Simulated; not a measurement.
# InAs (buck sheet): nanoribbons, part 3 of 3

This session works out how edge energy and gap follow a ribbon's edge and width, starting from InAs (buck sheet); the parent structure is relaxed first.

DFT PBEsol, scalar-relativistic, plane waves, PAW.

### 8 Relaxation

Pressure and volume refer to the whole cell with its vacuum; only the period along c may change.

The input, input.yaml:

```yaml
crystal:
  lattice:
    - [25.1, 0.0, 0.0]
    - [0.0, 9.9, 0.0]
    - [0.0, 0.0, 4.2968116885]
  atoms:
    - { symbol: In, position: [0.2282029957, 0.4674417741, 0.5] }
    - { symbol: In, position: [0.3764559071, 0.4674417741, 0.0] }
    - { symbol: In, position: [0.5247088186, 0.4674417741, 0.5] }
    - { symbol: In, position: [0.67296173, 0.4674417741, 0.0] }
    - { symbol: In, position: [0.8212146415, 0.4674417741, 0.5] }
    - { symbol: As, position: [0.1787853585, 0.5325582259, 0.0] }
    - { symbol: As, position: [0.32703827, 0.5325582259, 0.5] }
    - { symbol: As, position: [0.4752911814, 0.5325582259, 0.0] }
    - { symbol: As, position: [0.6235440929, 0.5325582259, 0.5] }
    - { symbol: As, position: [0.7717970043, 0.5325582259, 0.0] }
basis:
  ecutwfc: 420
kpoints:
  mp_grid: { grid: [1, 1, 13] }
hamiltonian:
  xc: pbesol
scf:
  occupations: { method: gaussian, width: 0.05 }
output:
  forces: true
  stress: true
  eigenvalues: true
  populations: true
  write_density: true
  write_potential: true
  elf: true
  volumetric_format: npy
relax:
  adjacent_minimum: "off"
  f_tol: 0.02
  max_steps: 45
  cell: { fix: [a, b, alpha, beta, gamma], stress_tol: 0.03 }
```

Run with:

```bash
> dft run input.yaml --threads 4 --pin off --max-ram 11264MiB --backend cpu --events-out ev --progress --plain --runs-dir out
```

Standard output:

```text
Warning: RAYON_NUM_THREADS=4 ignored (pool sized by the plan → 4); use --threads N
Engine: dft, x86_64-unknown-linux-gnu
Pseudopotentials: kind: paw
Pseudopotential: In, paw, valence charge 13, recommended cutoff 420 eV (normal), In.paw
Pseudopotential: As, paw, valence charge 15, recommended cutoff 420 eV (normal), As.paw
Functional definition: PBEsol
  exchange = pbesol_x
  correlation = pbesol_c
Crystal: 10 atoms, lattice volume = 1067.715 Å³
Basis set: ecut = 420 eV, 20813 PW (Γ), exchange–correlation on 360×144×60 points (8 copies of the dense FFT grid, shifted against one another)
Bands: 84, of which v1, the nominal top of the filled ones, is band 70 counted from 1 (69 counted from 0)
Symmetry: 2 space group operations
Space group: Pm (ITA 6), of the structure as read, at distance tolerance 1.0e-4 Å
k-points: 7 of 13
Non-local potential: In, projectors of the file, l = 0: 2, l = 1: 2, l = 2: 2, l = 3: 2
Non-local potential: As, projectors of the file, l = 0: 2, l = 1: 2, l = 2: 3, l = 3: 1
PAW form: soft (Blöchl's): semilocal exchange-correlation on the pseudo side does not see the compensation charge
PAW frozen core: In, regenerated for the run's functional, and the local potential with it (the file was generated under x = pbe(κ = 0.804, μ = 0.2195149727645171), c = pbe(β = 0.06672455060314922))
PAW frozen core: As, regenerated for the run's functional, and the local potential with it (the file was generated under x = pbe(κ = 0.804, μ = 0.2195149727645171), c = pbe(β = 0.06672455060314922))
PAW one-centre angular grid: In, 590 points (default); XC on 64 Gauss nodes
PAW one-centre angular grid: As, 590 points (default); XC on 64 Gauss nodes
Initial density: superposition of atomic densities (neutral atoms: chi_scale 0, normalization atom), corrected by the library's trained network
Initial wavefunctions: pseudopotential atomic-orbital guess
Functional: x = pbesol(κ = 0.804, μ = 0.12345679012345678), c = pbesol(β = 0.046)
SCF iter   1: F=—  HF=-51687.545283 eV  |F-HF|=—  |Δ(HF+E_count)|=         —  Δρ=7.03e-3  dr2=1.01e1  ethr=1.77e-3  ⟨swp⟩=6.9  Hψ=2388  notcnv=0  defer=19
preconditioner: auto → Resta (q_TF=auto, 1.945 Å⁻¹)  ε∞=1.7  [insulator: Δε(μ)=0.346 eV  Ē_g=12.770 eV  σ=0.050 eV  W_gap=1.00  n_scr=134 (ndim 8)  ℏωp=10.8 eV  f_vac=0.653  D(μ)=0.00/eV (n_scr^D=0)  ε∞_Penn≈1.7  vacuum switching on, ρ_ref=1.2e-2 e/Å³]
SCF iter   2: F=—  HF=-51720.239816 eV  |F-HF|=—  |Δ(HF+E_count)|=    3.27e1  Δρ=4.11e-2  dr2=7.19e2  ethr=1.77e-3  ⟨swp⟩=7.6  Hψ=1296  notcnv=0  defer=60  recentre
preconditioner: auto → LDOS  [insulator: Δε(μ)=0.063 eV  Ē_g=10.830 eV  σ=0.050 eV  W_gap=0.62  n_scr=134 (ndim 8)  ℏωp=9.5 eV  f_vac=0.653  D(μ)=6.24/eV (n_scr^D=22)  ε∞_Penn≈1.8  β→1.0]
SCF iter   3: F=—  HF=-51687.159807 eV  |F-HF|=—  |Δ(HF+E_count)|=    3.31e1  Δρ=2.77e-3  dr2=1.05e0  ethr=1.77e-3  ⟨swp⟩=4.7  Hψ=971  notcnv=0  defer=51
SCF iter   4: F=—  HF=-51687.114343 eV  |F-HF|=—  |Δ(HF+E_count)|=   4.55e-2  Δρ=3.41e-3  dr2=5.98e-1  ethr=7.47e-4  ⟨swp⟩=3.9  Hψ=724  notcnv=0  defer=40
SCF iter   5: F=—  HF=-51687.083268 eV  |F-HF|=—  |Δ(HF+E_count)|=   3.11e-2  Δρ=1.46e-3  dr2=1.88e-1  ethr=4.27e-4  ⟨swp⟩=2.1  Hψ=695  notcnv=0  defer=41
SCF iter   6: F=—  HF=-51687.070452 eV  |F-HF|=—  |Δ(HF+E_count)|=   1.28e-2  Δρ=8.12e-4  dr2=6.24e-2  ethr=1.34e-4  ⟨swp⟩=1.7  Hψ=560  notcnv=0  defer=41
SCF iter   7: F=—  HF=-51687.066387 eV  |F-HF|=—  |Δ(HF+E_count)|=   4.06e-3  Δρ=4.60e-4  dr2=1.29e-2  ethr=4.46e-5  ⟨swp⟩=2.3  Hψ=585  notcnv=0  defer=41
SCF iter   8: F=—  HF=-51687.065523 eV  |F-HF|=—  |Δ(HF+E_count)|=   8.64e-4  Δρ=2.21e-4  dr2=3.66e-3  ethr=9.22e-6  ⟨swp⟩=2.0  Hψ=609  notcnv=0  defer=41
SCF iter   9: F=—  HF=-51687.065425 eV  |F-HF|=—  |Δ(HF+E_count)|=   9.81e-5  Δρ=7.50e-5  dr2=6.59e-4  ethr=2.62e-6  ⟨swp⟩=1.1  Hψ=548  notcnv=0  defer=41
SCF iter  10: F=—  HF=-51687.065394 eV  |F-HF|=—  |Δ(HF+E_count)|=   3.17e-5  Δρ=2.35e-5  dr2=2.79e-5  ethr=4.71e-7  ⟨swp⟩=1.9  Hψ=585  notcnv=0  defer=41
SCF iter  11: F=—  HF=-51687.065420 eV  |F-HF|=—  |Δ(HF+E_count)|=   2.67e-5  Δρ=1.46e-5  dr2=1.91e-5  ethr=1.99e-8  ⟨swp⟩=2.0  Hψ=681  notcnv=0  defer=41
SCF iter  12: F=—  HF=-51687.065420 eV  |F-HF|=—  |Δ(HF+E_count)|=   5.99e-7  Δρ=7.05e-6  dr2=3.02e-6  ethr=1.36e-8  ⟨swp⟩=1.3  Hψ=549  notcnv=0  defer=41
SCF iter  13: F=—  HF=-51687.065419 eV  |F-HF|=—  |Δ(HF+E_count)|=   2.84e-7  Δρ=4.23e-6  dr2=1.07e-6  ethr=2.16e-9  ⟨swp⟩=2.0  Hψ=637  notcnv=0  defer=41
SCF iter  14: F=—  HF=-51687.065419 eV  |F-HF|=—  |Δ(HF+E_count)|=   1.51e-7  Δρ=1.84e-6  dr2=2.42e-7  ethr=7.67e-10  ⟨swp⟩=2.0  Hψ=680  notcnv=0  defer=41
SCF iter  15: F=-51687.065419 eV  HF=-51687.065419 eV  |F-HF|=6.43e-9  |Δ(HF+E_count)|=   5.18e-9  Δρ=7.28e-7  dr2=1.78e-8  ethr=7.14e-11  ⟨swp⟩=21.3  Hψ=4290  notcnv=0
SCF 1 converged in 15 iterations: F = -51687.065419 eV  dr2 = 1.78e-8
relax step   1: F+E_penalty+E_count = -51687.06541926 eV  Δ(F+E_penalty+E_count) = +0.000e0 eV  max|allowed force component| = 3.956e-1 eV/Å  Δτ_max = 0.0000 Å  P = +0.082 GPa  Ω = 1067.715 Å³  fix = [a, b, alpha, beta, gamma]  reactions: a +0.235, b +0.023 GPa; gamma -0.084 GPa/rad  (15 SCF iters, dr2 threshold 1.00e-7 eV, accepted)
[... from here on, the SCF cycles and remarks between the steps are left out, and one step in 5 is shown ...]
relax step   2: F+E_penalty+E_count = -51687.21135170 eV  Δ(F+E_penalty+E_count) = -1.459e-1 eV  max|allowed force component| = 2.206e-1 eV/Å  Δτ_max = 0.1914 Å  P = -0.054 GPa  Ω = 1069.919 Å³  energy of the carried Pulay correction = -1.054e-4 eV  fix = [a, b, alpha, beta, gamma]  reactions: a -0.088, b +0.013 GPa; gamma -0.001 GPa/rad  (10 SCF iters, dr2 threshold 1.00e-6 eV, accepted)
relax step   5: F+E_penalty+E_count = -51687.39431600 eV  Δ(F+E_penalty+E_count) = -4.224e-2 eV  max|allowed force component| = 7.379e-2 eV/Å  Δτ_max = 0.1936 Å  P = -0.027 GPa  Ω = 1062.319 Å³  energy of the carried Pulay correction = +2.589e-4 eV  fix = [a, b, alpha, beta, gamma]  reactions: a -0.077, b +0.020 GPa; gamma -0.003 GPa/rad  (10 SCF iters, dr2 threshold 1.00e-6 eV, accepted)
relax step  10: F+E_penalty+E_count = -51687.55239364 eV  Δ(F+E_penalty+E_count) = -3.578e-2 eV  max|allowed force component| = 7.727e-2 eV/Å  Δτ_max = 0.1976 Å  P = -0.060 GPa  Ω = 1058.401 Å³  energy of the carried Pulay correction = +4.478e-4 eV  fix = [a, b, alpha, beta, gamma]  reactions: a -0.139, b +0.015 GPa; gamma +0.011 GPa/rad  (11 SCF iters, dr2 threshold 8.98e-7 eV, accepted)
relax step  15: F+E_penalty+E_count = -51687.68804834 eV  Δ(F+E_penalty+E_count) = -2.823e-2 eV  max|allowed force component| = 1.701e-1 eV/Å  Δτ_max = 0.1922 Å  P = -0.005 GPa  Ω = 1050.657 Å³  energy of the carried Pulay correction = +8.231e-4 eV  fix = [a, b, alpha, beta, gamma]  reactions: a -0.054, b +0.005 GPa; gamma +0.024 GPa/rad  (12 SCF iters, dr2 threshold 1.00e-6 eV, accepted)
relax step  20: F+E_penalty+E_count = -51687.80849463 eV  Δ(F+E_penalty+E_count) = -2.185e-2 eV  max|allowed force component| = 7.191e-2 eV/Å  Δτ_max = 0.1934 Å  P = -0.067 GPa  Ω = 1046.724 Å³  energy of the carried Pulay correction = +1.015e-3 eV  fix = [a, b, alpha, beta, gamma]  reactions: a -0.126, b -0.030 GPa; gamma +0.001 GPa/rad  (12 SCF iters, dr2 threshold 3.38e-7 eV, accepted)
relax step  25: F+E_penalty+E_count = -51687.86239056 eV  Δ(F+E_penalty+E_count) = -1.364e-2 eV  max|allowed force component| = 6.710e-2 eV/Å  Δτ_max = 0.1470 Å  P = -0.047 GPa  Ω = 1042.815 Å³  energy of the carried Pulay correction = +1.206e-3 eV  fix = [a, b, alpha, beta, gamma]  reactions: a -0.107, b -0.031 GPa; gamma +0.017 GPa/rad  (12 SCF iters, dr2 threshold 1.14e-7 eV, accepted)
relax step  30: F+E_penalty+E_count = -51687.91859539 eV  Δ(F+E_penalty+E_count) = -7.188e-4 eV  max|allowed force component| = 2.509e-1 eV/Å  Δτ_max = 0.1922 Å  P = -0.106 GPa  Ω = 1041.158 Å³  energy of the carried Pulay correction = +1.287e-3 eV  fix = [a, b, alpha, beta, gamma]  reactions: a -0.121, b -0.130 GPa; gamma -0.003 GPa/rad  (12 SCF iters, dr2 threshold 1.52e-7 eV, accepted)
relax step  35: F+E_penalty+E_count = -51687.97343847 eV  Δ(F+E_penalty+E_count) = -9.518e-3 eV  max|allowed force component| = 5.327e-2 eV/Å  Δτ_max = 0.1955 Å  P = -0.044 GPa  Ω = 1040.511 Å³  energy of the carried Pulay correction = +1.319e-3 eV  fix = [a, b, alpha, beta, gamma]  reactions: a -0.054, b -0.057 GPa; gamma +0.017 GPa/rad  (12 SCF iters, dr2 threshold 2.50e-7 eV, accepted)
relax step  40: F+E_penalty+E_count = -51688.06647850 eV  Δ(F+E_penalty+E_count) = -2.846e-2 eV  max|allowed force component| = 8.367e-2 eV/Å  Δτ_max = 0.1942 Å  P = -0.124 GPa  Ω = 1037.946 Å³  energy of the carried Pulay correction = +1.445e-3 eV  fix = [a, b, alpha, beta, gamma]  reactions: a -0.129, b -0.186 GPa; gamma +0.023 GPa/rad  (11 SCF iters, dr2 threshold 3.74e-7 eV, accepted)
relax step  45: F+E_penalty+E_count = -51688.41750936 eV  Δ(F+E_penalty+E_count) = -1.209e-1 eV  max|allowed force component| = 1.959e-1 eV/Å  Δτ_max = 0.1942 Å  P = -0.278 GPa  Ω = 1034.580 Å³  energy of the carried Pulay correction = +1.611e-3 eV  fix = [a, b, alpha, beta, gamma]  reactions: a -0.341, b -0.346 GPa; gamma +0.083 GPa/rad  (15 SCF iters, accepted)
Step failed. What follows is not a result of the run: it is the report of the last solve that finished, which converged after 15 SCF iterations.
Free energy (F): -51688.417509 eV
Harris-Foulkes:  -51688.417509 eV  (|F-HF|=1.02e-10)
Internal energy: -51688.411511 eV  (E = F + TS)
E sigma→0 (E₀):  -51688.414510 eV
Entropy (-TS):   -0.005998 eV (-0.600 meV/atom)
Fermi energy:    -1.364305 eV
--- Per-component energies (eV) ---
  E_band       = -2838.476231
  E_kinetic    = 1720.169510
  E_local      = -94175.728528  (includes V_loc(G=0)·N_el)
  E_nonlocal   = -1503.370664
  E_hartree    = 46175.723239
  E_xc         = -1453.812106
  E_vxc        = -885.282549  (∫ρ·V_xc dr)
  E_paw        = -29377.068815  (= ΣΔE_a)
  E_vpaw       = -345.710551  (= ΣTr[D̂ρ^β])
  E_aug_tail   = 0.000166  (compensation charges beyond the density's cutoff)
  E_ewald      = 26919.664030
  E_core_change = 6.011656  (= ΣΔE_core)
  E_smearing   = -0.005998  (= −TS)
  E_closure    = -0.000000  (closes the sum)
  Σ components = -51688.417509   (vs F -51688.417509, Δ=0.00e0)
--- Forces (eV/Å), atoms counted from 1 ---
  atom   1  In     0.13490991    -0.01976047     0.00000000
  atom   2  In     0.08122775     0.05346406     0.00000000
  atom   3  In    -0.03437687     0.03780053     0.00000000
  atom   4  In    -0.07539626    -0.03543809     0.00000000
  atom   5  In    -0.19585780    -0.03070028     0.00000000
  atom   6  As     0.18651077     0.08561231     0.00000000
  atom   7  As     0.01879600    -0.01320976     0.00000000
  atom   8  As     0.01341023    -0.01626936     0.00000000
  atom   9  As     0.04467387    -0.06419530     0.00000000
  atom  10  As    -0.17389923     0.00269525     0.00000000
  max |Σ_I F_I| component: 1.63e-6 eV/Å
--- Stress (GPa, compression-positive) ---
       -0.348606      -0.083377       0.000000
       -0.083377      -0.354055       0.000000
        0.000000       0.000000      -0.155349
  P = ⅓ Tr σ = -0.2860 GPa (-2.860 kbar)
--- Band table (eV; the first three rows and the last of 7) ---
[... 4 lines left out ...]
End of that report.
Error: variable-cell relaxation did not converge after 45 steps: max|allowed force component| = 1.96e-1 eV/Å (threshold 2.0e-2), largest principal stress residual = 1.47e-1 GPa on the free part of the cell (threshold 3.0e-2). Raise `relax.max_steps` over both its present limit and 45, loosen the thresholds, or start from a cell closer to the target (`relax.cell.p_target` or `relax.cell.sigma_target`). Where this run's directory can be resumed (`checkpoint.write`), a resume goes on for up to `relax.max_steps` more
```

It took 9.7 min on 4 threads of Intel Xeon 6975P-C (Granite Rapids), shared host; peak memory 2.3 GiB.

Relaxation path, one in 2:

```tsv
step	energy from step 1 (eV/cell)	largest force component (eV/Å)	pressure (GPa)	volume (Å³)
1	0.0000	0.3956	0.08	1067.71
3	-0.2328	0.1991	-0.09	1067.74
5	-0.3289	0.0738	-0.03	1062.32
7	-0.3856	0.2544	0.03	1059.37
9	-0.4512	0.1198	-0.08	1058.43
11	-0.5164	0.1187	-0.10	1058.25
13	-0.5788	0.0516	-0.07	1056.15
15	-0.6226	0.1701	0.00	1050.66
17	-0.6712	0.1962	-0.08	1047.94
19	-0.7212	0.0735	-0.05	1046.92
21	-0.7637	0.0639	-0.05	1046.09
23	-0.7739	0.0392	-0.03	1044.94
25	-0.7970	0.0671	-0.05	1042.82
27	-0.8266	0.2125	-0.10	1041.24
29	-0.8525	0.0492	-0.06	1042.14
31	-0.8712	0.0901	-0.10	1042.07
33	-0.8887	0.0729	-0.08	1041.63
35	-0.9080	0.0533	-0.04	1040.51
37	-0.9327	0.0726	-0.07	1039.38
39	-0.9726	0.0774	-0.10	1038.48
41	-1.0372	0.0933	-0.15	1037.35
43	-1.1432	0.1387	-0.21	1036.00
45	-1.3521	0.1959	-0.28	1034.58
```

Step 1 is the start. 1 step was tried and not accepted (22; marked x where the table lists them). It did not converge within 45 steps.

| input's cell | before | last step | change |
| --- | --- | --- | --- |
| a (Å) | 25.100 | 25.100 | +0.0 % |
| b (Å) | 9.900 | 9.900 | +0.0 % |
| c (Å) | 4.297 | 4.163 | -3.1 % |
| volume (Å³/atom) | 106.77 | 103.46 | -3.1 % |

The atom that moved most is In5, by 6.86 Å, apart from the change of the cell.

### 9 Outcome

The summary covers parts 1 to 3.

| quantity | value |
| --- | --- |
| relaxed cell | a = 4.297 Å, b = 4.297 Å, c = 24.879 Å, α = 90.00°, β = 90.00°, γ = 120.00° |
| space group (0.01 Å) | P3m1 (No. 156) |
| formation energy (elements from runs with the same settings, not shown) | +0.29 eV/atom |
| zigzag ribbon, N = 5 | not converged |
| step 4, run with mp_grid.grid [6, 6, 1], occupations.method methfessel_paxton, occupations.width 0.001, mixing.algorithm msr1, mixing.beta 0.1, mixing.ndim 8 (against step 3) | +6.7 meV/atom |
| step 6, run with lower_state_search light, spin_polarized true (against step 5) | 0.0 meV/atom |

In words: No fit is drawn from this series.
